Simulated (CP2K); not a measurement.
**C2H2BF2 (SMILES [H]/[C]=C\B(F)F) at AM1**

Aim: the vertical doublet–quartet gap of C2H2BF2 at AM1, from 2 runs. Input form: an ASE script.

The calculation is run with CP2K 2026.2.

3 further runs of the same task are left out: 3 set aside as unsound or not needed.

**1. The structure to begin with**

C2H2BF2 has 7 atoms, charge 0, and is taken as a doublet. As SMILES, `[H]/[C]=C\B(F)F`. The shape is that of a GFN2-xTB optimisation.

Bond lengths: C1–C2 1.301 Å, C2–B3 1.561 Å, B3–F4 1.317 Å, B3–F5 1.317 Å, C1–H6 1.068 Å, C2–H7 1.086 Å. Angles: C1–C2–B3 125.3°, C2–B3–F4 123.1°, C2–B3–F5 122.2°, F4–B3–F5 114.7°, C1–C2–H7 119.6°, B3–C2–H7 115.1°, C2–C1–H6 136.4°.

**2. Energy and gradient at AM1**

molecule.xyz

```xyz
7

C     -0.906390     0.210240     1.249300
C      0.206260     0.306170     0.581130
B      0.431810    -0.213250    -0.873340
F     -0.508230    -0.805160    -1.579890
F      1.588730    -0.090650    -1.490490
H     -1.882680    -0.184680     1.072220
H      1.070500     0.777320     1.041070
```

run.py

```python
import numpy as np
from ase.io import read
from ase.calculators.cp2k import CP2K

atoms = read("molecule.xyz")
atoms.set_cell([19.5, 17.6, 18.8])
atoms.center()
template = """
&FORCE_EVAL
 METHOD QUICKSTEP
 &DFT
  MULTIPLICITY 2
  UNRESTRICTED_KOHN_SHAM T
  &QS
   METHOD AM1
   EPS_DEFAULT 1.0E-10
   &SE
    &COULOMB
     CUTOFF [angstrom] 50
     RC_RANGE [angstrom] 0
    &END COULOMB
    &EXCHANGE
     CUTOFF [angstrom] 50
     RC_RANGE [angstrom] 0
    &END EXCHANGE
   &END SE
  &END QS
  &POISSON
   PERIODIC NONE
   POISSON_SOLVER ANALYTIC
  &END POISSON
  &SCF
   SCF_GUESS ATOMIC
   EPS_SCF 1.0E-06
   MAX_SCF 100
   ADDED_MOS 4
   &DIAGONALIZATION
    ALGORITHM STANDARD
   &END DIAGONALIZATION
   &MIXING
    METHOD DIRECT_P_MIXING
    ALPHA 0.4
   &END MIXING
  &END SCF
  &PRINT
   &MOMENTS
    PERIODIC F
    REFERENCE COM
    MAX_MOMENT 1
   &END MOMENTS
   &MO ON
    ENERGIES T
    OCCUPATION_NUMBERS T
    NDIGITS 6
    &EACH
     QS_SCF 0
    &END EACH
    ADD_LAST NUMERIC
   &END MO
   &HIRSHFELD OFF
   &END HIRSHFELD
  &END PRINT
 &END DFT
 &SUBSYS
 &END SUBSYS
&END FORCE_EVAL
"""
cp2k = CP2K(command="cp2k.psmp -s", label="mol", inp=template, basis_set=None, basis_set_file=None, potential_file=None, pseudo_potential=None, xc=None, cutoff=None, max_scf=None, charge=None, uks=False,
            force_eval_method=None, print_level="LOW", poisson_solver=None, stress_tensor=False)
atoms.calc = cp2k
e = atoms.get_potential_energy()
f = atoms.get_forces()
print(f"energy = {e:.6f} eV")
print("forces (eV/angstrom):")
for s, v in zip(atoms.get_chemical_symbols(), f):
    print(f"{s:2s} {v[0]:10.5f} {v[1]:10.5f} {v[2]:10.5f}")
```

Run with:

```sh
$ OMP_NUM_THREADS=1 python run.py
```

The log of the run:

```text
energy = -1324.626241 eV
forces (eV/angstrom):
C    -0.42004   -0.52348   -0.95067
C     0.42343    0.02757   -0.25003
B     0.07401    0.04957    0.05924
F     0.66336    0.31632    0.24925
F    -0.84400   -0.14164    0.32052
H    -0.43699    0.11446    0.63313
H     0.54023    0.15721   -0.06144
```

mol.out (excerpt; [...] marks lines left out):

```text
CP2K| version string:                                       CP2K version 2026.2
[...]
 GLOBAL| Method name                                                        CP2K
[...]
 GLOBAL| Run type                                                   ENERGY_FORCE
[...]
 *** WARNING in qs_kind_types.F:2264 :: Information provided in the input ***
 *** file regarding BASIS for KIND <C> will be ignored!                   ***
 *** WARNING in qs_kind_types.F:2264 :: Information provided in the input ***
 *** file regarding BASIS for KIND <B> will be ignored!                   ***
 *** WARNING in qs_kind_types.F:2264 :: Information provided in the input ***
 *** file regarding BASIS for KIND <F> will be ignored!                   ***
 *** WARNING in qs_kind_types.F:2264 :: Information provided in the input ***
 *** file regarding BASIS for KIND <H> will be ignored!                   ***
[...]
  *** SCF run converged in    20 steps ***
[...]
 SE_DIPOLE| Moment [Debye]          0.53211753      -0.12319974      -0.73773877
 SE_DIPOLE| Derivative [a.u.]       0.00000000       0.00000000       0.00000000
 ENERGY| Total FORCE_EVAL ( QS ) energy [hartree]            -48.679120781276254
[...]
```

Run time: 1.5 s. Hardware: 1 thread of Arm Neoverse N1, shared host; peak memory 0.14 GiB.

**3. The quartet, same level**

molecule.xyz is that of step 2.

run.py

```python
import numpy as np
from ase.io import read
from ase.calculators.cp2k import CP2K

atoms = read("molecule.xyz")
atoms.set_cell([19.5, 17.6, 18.8])
atoms.center()
inp = """
&FORCE_EVAL
  METHOD QS
  &DFT
    CHARGE 0
    MULTIPLICITY 4
    SPIN_POLARIZED T
    &QS
      METHOD AM1
      EPS_DEFAULT 1.0E-10
      &SE
        &COULOMB
          CUTOFF [angstrom] 50
          RC_RANGE [angstrom] 0
        &END COULOMB
        &EXCHANGE
          CUTOFF [angstrom] 50
          RC_RANGE [angstrom] 0
        &END EXCHANGE
      &END SE
    &END QS
    # no periodic images
    &POISSON
      PERIODIC NONE
      POISSON_SOLVER ANALYTIC
    &END POISSON
    # SCF settings
    &SCF
      SCF_GUESS ATOMIC
      EPS_SCF 1.0E-06
      MAX_SCF 80
      ADDED_MOS 8
      &DIAGONALIZATION
        ALGORITHM STANDARD
      &END DIAGONALIZATION
      &MIXING
        METHOD DIRECT_P_MIXING
        ALPHA 0.4
      &END MIXING
    &END SCF
    &PRINT
      &MOMENTS
        PERIODIC F
        REFERENCE COM
        MAX_MOMENT 1
      &END MOMENTS
      &MO ON
        ENERGIES T
        OCCUPATION_NUMBERS T
        NDIGITS 6
        &EACH
          QS_SCF 0
        &END EACH
        ADD_LAST NUMERIC
      &END MO
      &HIRSHFELD OFF
      &END HIRSHFELD
    &END PRINT
  &END DFT
  # structure
  &SUBSYS
  &END SUBSYS
&END FORCE_EVAL
"""
calc = CP2K(command="cp2k.psmp -s", label="gas", inp=inp, basis_set=None, basis_set_file=None, potential_file=None, pseudo_potential=None, xc=None, cutoff=None, max_scf=None, charge=None, uks=False,
            force_eval_method=None, print_level="LOW", poisson_solver=None, stress_tensor=False)
atoms.calc = calc
print("E / eV:", round(atoms.get_potential_energy(), 6))
forces = atoms.get_forces()
print(np.array2string(forces, precision=5, suppress_small=True))
print("largest force / (eV/A): %.4f" % np.linalg.norm(forces, axis=1).max())
```

Run with:

```sh
$ OMP_NUM_THREADS=1 python run.py
```

The log of the run:

```text
E / eV: -1322.028091
[[-8.06751 -1.09467  3.85677]
 [ 8.01875  0.58668 -5.05957]
 [ 0.05487  0.0167  -0.00068]
 [ 0.69433  0.34371  0.29069]
 [-0.83079 -0.13242  0.33158]
 [-0.39009  0.09987  0.56328]
 [ 0.52045  0.18012  0.01793]]
largest force / (eV/A): 9.4997
```

gas.out (excerpt; [...] marks lines left out):

```text
CP2K| version string:                                       CP2K version 2026.2
[...]
 GLOBAL| Method name                                                        CP2K
[...]
 GLOBAL| Run type                                                   ENERGY_FORCE
[...]
 *** WARNING in qs_kind_types.F:2264 :: Information provided in the input ***
 *** file regarding BASIS for KIND <C> will be ignored!                   ***
 *** WARNING in qs_kind_types.F:2264 :: Information provided in the input ***
 *** file regarding BASIS for KIND <B> will be ignored!                   ***
 *** WARNING in qs_kind_types.F:2264 :: Information provided in the input ***
 *** file regarding BASIS for KIND <F> will be ignored!                   ***
 *** WARNING in qs_kind_types.F:2264 :: Information provided in the input ***
 *** file regarding BASIS for KIND <H> will be ignored!                   ***
[...]
 *** WARNING in qs_environment.F:2210 :: More added MOs requested than     ***
[... 2 lines left out ...]
 *** warning.                                                              ***
[...]
  *** SCF run converged in    18 steps ***
[...]
 SE_DIPOLE| Moment [Debye]          0.07544175      -0.17747893      -0.49923419
 SE_DIPOLE| Derivative [a.u.]       0.00000000       0.00000000       0.00000000
 ENERGY| Total FORCE_EVAL ( QS ) energy [hartree]            -48.583640507365359
[...]
```

It took 1.5 s on 1 thread of Arm Neoverse N1, shared host; peak memory 0.14 GiB.

**4. Outcome**

Level: AM1.

| quantity | value |
| --- | --- |
| doublet: total energy | -48.67912 Eh |
| doublet: dipole moment | 0.92 D |
| doublet: HOMO energy (highest over α and β) | -10.31 eV |
| doublet: LUMO energy (lowest over α and β) | -0.02 eV |
| doublet: heat of formation | -116.2 kcal/mol |
| quartet: total energy | -48.58364 Eh |
| quartet: dipole moment | 0.54 D |
| quartet: HOMO energy (highest over α and β) | -8.60 eV |
| quartet: LUMO energy (lowest over α and β) | -2.14 eV |
| quartet: heat of formation | -56.3 kcal/mol |
| vertical energy of the quartet above the doublet | 2.598 eV |

In words: At this shape the quartet lies 2.60 eV (60 kcal/mol) above the doublet.
